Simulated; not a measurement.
# TePb: a trial structure relaxed, part 2 of 2

Aim: relax TePb from this start, tungsten carbide type (P-6m2, No. 187), and see where it ends.

DFT PBE, scalar-relativistic, plane waves, PAW.

**5. Results**

This closing draws on all 2 parts. Changes of volume or cell count from the first structure of part 1.

Formation energies count from the elements, computed with the same settings in runs not shown here.

```
                          quantity                                                                       value
                              cell  a = 4.459 Å, b = 4.459 Å, c = 4.186 Å, α = 90.00°, β = 90.00°, γ = 120.00°
                       space group                                                             P-6m2 (No. 187)
                            volume                                                               36.03 Å³/atom
                   gap on the mesh                                                                none (metal)
formation energy from the elements                                                              -0.289 eV/atom
```

The space group stayed P-6m2, and from the first guess the volume went from 33.29 to 36.03 Å³/atom. With -0.29 eV/atom it lies under the elements, which doesn't yet make it stable against other compounds of them. The runs treat Pb, Te without spin-orbit coupling.

Wall time of the runs with 2 atoms in the input: PBE single point, 3.1 s; PBE cell relaxation (2 runs), 69 s to 5.4 min each. They ran on one thread of Intel Xeon Platinum 8259CL (Skylake/Cascade Lake). Each time covers all that its run computed. The hosts were shared with other jobs. The program was a development build.
